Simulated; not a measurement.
Write a Python script for the program, Python API that makes vertical energies of changing the electron count of C3H4BBr, SMILES BrB1C=CC1. Settings (for the species named): PBE, def2-SVP basis, multiplicity 1.

```yaml
atoms:
  - { symbol: Br, position_ang: [0.4049, -2.9406, 0.8424] }
  - { symbol: B, position_ang: [0.1736, -0.9906, 0.2618] }
  - { symbol: C, position_ang: [1.0449, 0.1611, -0.3761] }
  - { symbol: C, position_ang: [0.1228, 1.0841, -0.3727] }
  - { symbol: C, position_ang: [-0.8722, 0.0727, 0.1946] }
  - { symbol: H, position_ang: [2.1173, 0.2162, -0.6691] }
  - { symbol: H, position_ang: [-0.0198, 2.1111, -0.6739] }
  - { symbol: H, position_ang: [-1.6642, -0.1567, -0.4901] }
  - { symbol: H, position_ang: [-1.2188, 0.3965, 1.2661] }
```

`c3h4bbr.py`:
```python
# -*- coding: utf-8 -*-
"""Vertical ionisation energy of C3H4BBr."""

import dft as az


def energy(molecule, charge=0, unpaired=0):
    calc = molecule.calculation().basis(gaussian="def2-SVP").functional("pbe")
    if charge:
        calc = calc.charge(charge)
    if unpaired:
        calc = calc.spin("collinear", total=unpaired)
    report = calc.run(threads=1).report
    if report["published_state_doubts"]:
        print("  doubts:", report["published_state_doubts"])
    return report["free_energy_ev"]

geometry_ang = [
    ("Br", (0.4049, -2.9406, 0.8424)),
    ("B", (0.1736, -0.9906, 0.2618)),
    ("C", (1.0449, 0.1611, -0.3761)),
    ("C", (0.1228, 1.0841, -0.3727)),
    ("C", (-0.8722, 0.0727, 0.1946)),
    ("H", (2.1173, 0.2162, -0.6691)),
    ("H", (-0.0198, 2.1111, -0.6739)),
    ("H", (-1.6642, -0.1567, -0.4901)),
    ("H", (-1.2188, 0.3965, 1.2661)),
]
molecule = az.Crystal.molecule()
for symbol, xyz in geometry_ang:
    molecule = molecule.atom(symbol, xyz)

# total-energy differences at one geometry
parent = energy(molecule, 0, 0)
cation = energy(molecule, 1, 1)
print(f"E(N)   = {parent:.5f} eV")
print(f"E(N-1) = {cation:.5f} eV  (1 unpaired)")
print(f"vertical ionisation energy {cation - parent:.3f} eV")
```

Running `python c3h4bbr.py` prints:
```text
E(N)   = -73870.05990 eV
E(N-1) = -73860.91728 eV  (1 unpaired)
vertical ionisation energy 9.143 eV
```

At this unrelaxed geometry removing an electron costs 9.14 eV.

Total energies depend on the basis set; only differences at equal settings carry meaning. The geometry is a force-field or estimated start, not a minimum of this method, and the basis set is short of its limit. All parts are taken at fixed geometry, without zero-point energy. At an unrelaxed start these energies can be a whole eV from those at the minimum, and a small affinity can change sign. The whole script took 15 s on 1 thread of Arm Neoverse V1, on a shared host, peak memory 0.24 GiB.
